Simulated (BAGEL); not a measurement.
**A workflow on CH3F3Si (SMILES C[Si](F)(F)F)**

Wanted: a single-point energy (CASSCF(4,4)/STO-3G), then the energy (CASSCF(4,4)/3-21G), then the energy (CASSCF(4,4)/6-31G), then the energy (CASSCF(4,4)/6-31G*), then a single-point energy (CASSCF(4,4)/6-31G**), then the energy (CASSCF(4,4)/6-311G**), then the energy (CASSCF(4,4)/6-311++G**) of CH3F3Si. 

The results are computed with BAGEL 1.2.2.

### Step 1. The structure to begin with

CH3F3Si has 8 atoms, charge 0, and is taken as a singlet. SMILES: `C[Si](F)(F)F`. The shape comes from GFN2-xTB, which is rough for such elements, and wasn't checked as a minimum.

Bond lengths: Si1–C2 1.870 Å, Si1–F6 1.587 Å, Si1–F7 1.587 Å, Si1–F8 1.587 Å, C2–H3 1.086 Å, C2–H4 1.087 Å, C2–H5 1.087 Å. Some angles: C2–Si1–F6 114.4°, C2–Si1–F7 114.2°, C2–Si1–F8 114.4°, F6–Si1–F7 104.3°, F6–Si1–F8 104.0°, F7–Si1–F8 104.3°, Si1–C2–H3 111.3°, Si1–C2–H4 111.3°, Si1–C2–H5 111.3°, H3–C2–H4 107.6°.

### Step 2. The energy at CASSCF(4,4)/STO-3G (density fitting with qzvpp-jkfit, property excitation energy, 3 states averaged) (run 1)

File casscf.json:

```json
{ "bagel" : [

{
  "title" : "molecule",
  "basis" : "sto-3g",
  "df_basis" : "qzvpp-jkfit",
  "angstrom" : "true",
  "geometry" : [
    { "atom" : "Si", "xyz" : [      -0.001490,       0.002900,      -0.837970 ] },
    { "atom" : "C", "xyz" : [       0.001870,      -0.002810,       1.032360 ] },
    { "atom" : "H", "xyz" : [      -1.008150,       0.052670,       1.428860 ] },
    { "atom" : "H", "xyz" : [       0.557480,       0.842940,       1.428490 ] },
    { "atom" : "H", "xyz" : [       0.458820,      -0.908230,       1.423800 ] },
    { "atom" : "F", "xyz" : [       1.442290,      -0.020010,      -1.496840 ] },
    { "atom" : "F", "xyz" : [      -0.707120,       1.269360,      -1.483570 ] },
    { "atom" : "F", "xyz" : [      -0.743700,      -1.236820,      -1.495130 ] }
  ]
},

{ "title" : "hf" },

{ "title" : "casscf", "nstate" : 3, "nact" : 4, "nclosed" : 23, "maxiter" : 200, "natocc" : "true" },

{ "title" : "print", "file" : "orbitals.molden", "orbitals" : "true" }

]}
```

On the command line:

```
$ BAGEL_NUM_THREADS=1 BAGEL casscf.json > casscf.out
```

The program printed:

```text
* using 1 threads per process

  ===============================================================
  ===============================================================

  *** Geometry ***

  { "atom" : "Si", "xyz" : [     -0.002816,      0.005480,     -1.583534 ] },
  { "atom" : "C", "xyz" : [      0.003534,     -0.005310,      1.950878 ] },
  { "atom" : "H", "xyz" : [     -1.905127,      0.099532,      2.700154 ] },
[... 4 lines of this table left out ...]
  { "atom" : "F", "xyz" : [     -1.405389,     -2.337251,     -2.825386 ] },

  Number of auxiliary basis functions:      488

  Since a DF basis is specified, we compute 2- and 3-index integrals:
    o Being stored without compression. Storage requirement is 0.004 GB

  Number of basis functions:       32
  Number of electrons      :       50

    * METHOD: MOLECULE                             0.52

  *** RHF ***

  === Nuclear Repulsion ===
   261.9277949919

      * DIIS with orbital gradients will be used.

  === RHF iteration (sto-3g) ===
      0       -618.83732787          0.01685911           0.08
      1       -618.95447495          0.00323106           0.09
      2       -618.95879545          0.00090070           0.07
[... 7 lines of this table left out ...]
     10       -618.95941762          0.00000000           0.09
    * SCF iteration converged.

    * Permanent dipole moment:
           (   -0.001652,     0.000253,    -0.791719) a.u.

    * METHOD: HF                                   1.13

  ---------------------------
      CASSCF calculation
  ---------------------------

    * nstate   :      3
    * nclosed  :     23
    * nact     :      4
    * nvirt    :      5
  === CASSCF iteration (sto-3g) ===

    * Using the second-order algorithm

      0  0      -618.96407683     1.53e-02      0.05
      0  1      -618.38740145     0.00e+00      0.05
      0  2      -618.36856841     0.00e+00      0.05
[... 51 lines of this table left out ...]
     13  2      -618.50469626     0.00e+00      0.27

    * Second-order optimization converged. *

     guess   0:   closed 11..                 open ....
     guess   1:   closed 1...                 open .11.
     guess   2:   closed .1..                 open 1.1.

  === FCI iteration ===

      0  0      -618.94899238     7.55e-03      0.00
      0  1      -618.42799026     3.14e-02      0.00
      0  2      -618.42463643     2.97e-02      0.00
[... 23 lines of this table left out ...]
      6  2 *    -618.50469626     5.09e-15      0.00

     * ci vector, state   0, <S^2> = -0.0000
       22..     0.9990556447

     * ci vector, state   1, <S^2> = 0.0000
       2ab.     0.5859997926
       2ba.     0.5859997926
       a2.b    -0.3916352319
       b2.a    -0.3916352319

     * ci vector, state   2, <S^2> = 0.0000
       b2a.     0.5859553557
       a2b.     0.5859553557
       2b.a    -0.3885948755
       2a.b    -0.3885948755
       2.2.    -0.0756503752

    * METHOD: CASSCF                               5.21

    * METHOD: PRINT                                0.01

  ===============================================================
```

It took 7.5 s on 1 thread of Intel Xeon at 2.50GHz (Skylake/Cascade Lake), shared host; peak memory 0.081 GiB.

The roots found:

```
excited state  energy (eV)
            1       11.911
            2       12.134
```

### Step 3. A single-point energy at CASSCF(4,4)/3-21G (density fitting with tzvpp-jkfit, property excitation energy, 3 states averaged) (run 2)

File casscf.json:

```json
{ "bagel": [

{
  "title": "molecule",
  "basis": "3-21g",
  "df_basis": "tzvpp-jkfit",
  "angstrom": "true",
  "geometry": [
    { "atom": "Si", "xyz": [   -0.001490,    0.002900,   -0.837970 ] },
    { "atom": "C", "xyz": [    0.001870,   -0.002810,    1.032360 ] },
    { "atom": "H", "xyz": [   -1.008150,    0.052670,    1.428860 ] },
    { "atom": "H", "xyz": [    0.557480,    0.842940,    1.428490 ] },
    { "atom": "H", "xyz": [    0.458820,   -0.908230,    1.423800 ] },
    { "atom": "F", "xyz": [    1.442290,   -0.020010,   -1.496840 ] },
    { "atom": "F", "xyz": [   -0.707120,    1.269360,   -1.483570 ] },
    { "atom": "F", "xyz": [   -0.743700,   -1.236820,   -1.495130 ] }
  ]
},
{ "title": "hf" },
{ "title": "casscf", "nstate": 3, "nact": 4, "nclosed": 23, "maxiter": 200, "natocc": "true" },
{ "title": "print", "file": "orbitals.molden", "orbitals": "true" }

]}
```

On the command line:

```
$ BAGEL_NUM_THREADS=1 BAGEL casscf.json > casscf.out
```

The program printed:

```text
* using 1 threads per process

  ===============================================================
  ===============================================================

  *** Geometry ***

  { "atom" : "Si", "xyz" : [     -0.002816,      0.005480,     -1.583534 ] },
  { "atom" : "C", "xyz" : [      0.003534,     -0.005310,      1.950878 ] },
  { "atom" : "H", "xyz" : [     -1.905127,      0.099532,      2.700154 ] },
[... 4 lines of this table left out ...]
  { "atom" : "F", "xyz" : [     -1.405389,     -2.337251,     -2.825386 ] },

  Number of auxiliary basis functions:      488

  Since a DF basis is specified, we compute 2- and 3-index integrals:
    o Being stored without compression. Storage requirement is 0.012 GB

  Number of basis functions:       55
  Number of electrons      :       50

    * METHOD: MOLECULE                             0.61

  *** RHF ***

  === Nuclear Repulsion ===
   261.9277949919

      * DIIS with orbital gradients will be used.

  === RHF iteration (3-21g) ===
      0       -623.53294200          0.02864536           0.09
      1       -623.68716977          0.01516387           0.10
      2       -623.73367025          0.00097064           0.14
[... 7 lines of this table left out ...]
     10       -623.73413667          0.00000000           0.12
    * SCF iteration converged.

    * Permanent dipole moment:
           (   -0.002829,     0.001655,    -1.467128) a.u.

    * METHOD: HF                                   1.57

  ---------------------------
      CASSCF calculation
  ---------------------------

    * nstate   :      3
    * nclosed  :     23
    * nact     :      4
    * nvirt    :     28
  === CASSCF iteration (3-21g) ===

    * Using the second-order algorithm

      0  0      -623.73510329     8.96e-03      0.08
      0  1      -623.25066616     0.00e+00      0.08
      0  2      -623.22320527     0.00e+00      0.08
[... 91 lines of this table left out ...]
     23  2      -623.23976518     0.00e+00      0.68

    * Second-order optimization converged. *

     guess   0:   closed 11..                 open ....
     guess   1:   closed 1...                 open .1.1
     guess   2:   closed 1...                 open .11.

  === FCI iteration ===

      0  0      -623.72690334     1.39e-02      0.00
      0  1      -623.26764542     1.14e-02      0.00
      0  2      -623.23315804     1.08e-02      0.00
[... 23 lines of this table left out ...]
      6  2 *    -623.23976518     1.70e-15      0.00

     * ci vector, state   0, <S^2> = 0.0000
       22..    -0.9958013156

     * ci vector, state   1, <S^2> = 0.0000
       2b.a     0.5832298970
       2a.b     0.5832298970
       2ba.     0.3916538185
       2ab.     0.3916538185
       a2b.    -0.0594012470
       b2a.    -0.0594012470

     * ci vector, state   2, <S^2> = 0.0000
       2ab.     0.5835632308
       2ba.     0.5835632308
       2b.a    -0.3888233754
       2a.b    -0.3888233754
       ab2.    -0.0591574008
       ba2.    -0.0591574008
       b2a.     0.0559203268
       a2b.     0.0559203268

    * METHOD: CASSCF                              17.40

    * METHOD: PRINT                                0.02

  ===============================================================
```

Run time: 20 s. Hardware: 1 thread of Intel Xeon at 2.50GHz (Skylake/Cascade Lake), shared host; peak memory 0.087 GiB.

The roots found:

```
excited state  energy (eV)
            1       12.538
            2       13.438
```

Runs 3 to 6 aren't shown in full; the table further down has their settings and results.

### Step 4. A single-point energy at CASSCF(4,4)/6-311++G(d,p) (density fitting with qzvpp-jkfit, property excitation energy, 3 states averaged) (run 7)

Edit casscf.json of step 3 so:

```diff
@@ -4,5 +4,5 @@
   "title": "molecule",
-  "basis": "3-21g",
-  "df_basis": "tzvpp-jkfit",
-  "angstrom": "true",
+  "basis": "6-311++gss.json",
+  "df_basis": "qzvpp-jkfit",
+  "angstrom": true,
   "geometry": [
@@ -19,4 +19,4 @@
 { "title": "hf" },
-{ "title": "casscf", "nstate": 3, "nact": 4, "nclosed": 23, "maxiter": 200, "natocc": "true" },
-{ "title": "print", "file": "orbitals.molden", "orbitals": "true" }
+{ "title": "casscf", "nstate": 3, "nact": 4, "nclosed": 23, "maxiter": 200, "natocc": true },
+{ "title": "print", "file": "orbitals.molden", "orbitals": true }
```

The basis set 6-311++G** is read from a file made from the Basis Set Exchange's data (not shown).

On the command line:

```
$ BAGEL_NUM_THREADS=1 BAGEL casscf.json > casscf.out
```

The program printed:

```text
* using 1 threads per process

  ===============================================================
  ===============================================================

  *** Geometry ***

  { "atom" : "Si", "xyz" : [     -0.002816,      0.005480,     -1.583534 ] },
  { "atom" : "C", "xyz" : [      0.003534,     -0.005310,      1.950878 ] },
  { "atom" : "H", "xyz" : [     -1.905127,      0.099532,      2.700154 ] },
[... 4 lines of this table left out ...]
  { "atom" : "F", "xyz" : [     -1.405389,     -2.337251,     -2.825386 ] },

  Number of auxiliary basis functions:      488

  Since a DF basis is specified, we compute 2- and 3-index integrals:
    o Being stored without compression. Storage requirement is 0.075 GB

  Number of basis functions:      139
  Number of electrons      :       50

    * METHOD: MOLECULE                             0.90

  *** RHF ***

  === Nuclear Repulsion ===
   261.9277949919

      * DIIS with orbital gradients will be used.

  === RHF iteration (6-311++gss.json) ===
      0       -626.69313403          0.02900623           0.28
      1       -627.01611350          0.01874601           0.30
      2       -627.18331612          0.00157628           0.31
[... 9 lines of this table left out ...]
     12       -627.18532577          0.00000000           0.25
    * SCF iteration converged.

    * Permanent dipole moment:
           (   -0.002429,     0.001155,    -1.352301) a.u.

    * METHOD: HF                                   4.81

  ---------------------------
      CASSCF calculation
  ---------------------------

    * nstate   :      3
    * nclosed  :     23
    * nact     :      4
    * nvirt    :    112
  === CASSCF iteration (6-311++gss.json) ===

    * Using the second-order algorithm

      0  0      -627.18533109     8.74e-03      0.12
      0  1      -626.76491757     0.00e+00      0.12
      0  2      -626.72487336     0.00e+00      0.12
[... 47 lines of this table left out ...]
     12  2      -626.77928060     0.00e+00      1.95

    * Second-order optimization converged. *

     guess   0:   closed 11..                 open ....
     guess   1:   closed 1...                 open .11.
     guess   2:   closed 1...                 open .1.1

  === FCI iteration ===

      0  0      -627.16536843     5.36e-03      0.00
      0  1      -626.82259818     4.91e-03      0.00
      0  2      -626.77743003     4.71e-03      0.00
[... 23 lines of this table left out ...]
      6  2 *    -626.77928060     1.48e-15      0.00

     * ci vector, state   0, <S^2> = 0.0000
       22..     0.9978967586

     * ci vector, state   1, <S^2> = 0.0000
       2ab.     0.7024292921
       2ba.     0.7024292921
       2a.b    -0.0726312616
       2b.a    -0.0726312616

     * ci vector, state   2, <S^2> = -0.0000
       2a.b    -0.6894366794
       2b.a    -0.6894366794
       b2a.     0.1360566318
       a2b.     0.1360566318
       2ab.    -0.0731116405
       2ba.    -0.0731116405

    * METHOD: CASSCF                              33.67

    * METHOD: PRINT                                0.05

  ===============================================================
```

It took 40 s on 1 thread of Intel Xeon at 2.50GHz (Skylake/Cascade Lake), shared host; peak memory 0.19 GiB.

The roots found:

```
excited state  energy (eV)
            1        9.348
            2       10.558
```

### Step 5. The series

```
run                                                                                                                       level  integral approximation  energy (Eh)  lowest excitation energy (eV)  wall time
  1                        CASSCF(4,4)/STO-3G (density fitting with qzvpp-jkfit, property excitation energy, 3 states averaged)             qzvpp-jkfit  -618.950626                          11.91      7.5 s
  2                         CASSCF(4,4)/3-21G (density fitting with tzvpp-jkfit, property excitation energy, 3 states averaged)             tzvpp-jkfit  -623.733618                          12.54       20 s
  3                         CASSCF(4,4)/6-31G (density fitting with qzvpp-jkfit, property excitation energy, 3 states averaged)             qzvpp-jkfit  -626.885712                          11.86       43 s
  4   CASSCF(4,4)/6-31G* (density fitting with qzvpp-jkfit, spherical functions, property excitation energy, 3 states averaged)             qzvpp-jkfit  -627.057552                          11.57       30 s
  5  CASSCF(4,4)/6-31G** (density fitting with qzvpp-jkfit, spherical functions, property excitation energy, 3 states averaged)             qzvpp-jkfit  -627.063157                          11.56       32 s
  6                      CASSCF(4,4)/6-311G** (density fitting with qzvpp-jkfit, property excitation energy, 3 states averaged)             qzvpp-jkfit  -627.177786                          11.11       56 s
  7                    CASSCF(4,4)/6-311++G** (density fitting with qzvpp-jkfit, property excitation energy, 3 states averaged)             qzvpp-jkfit  -627.167284                           9.35       40 s
```

### Step 6. Summary of results

```
                                                                        quantity          value
                  run 7, CASSCF(4,4)/6-311++G**: energy of the lowest of 3 roots  -627.16728 Eh
run 7, CASSCF(4,4)/6-311++G**: lowest excitation energy within this active space        9.35 eV
```

All runs together took 3.8 min, the longest 56 s.
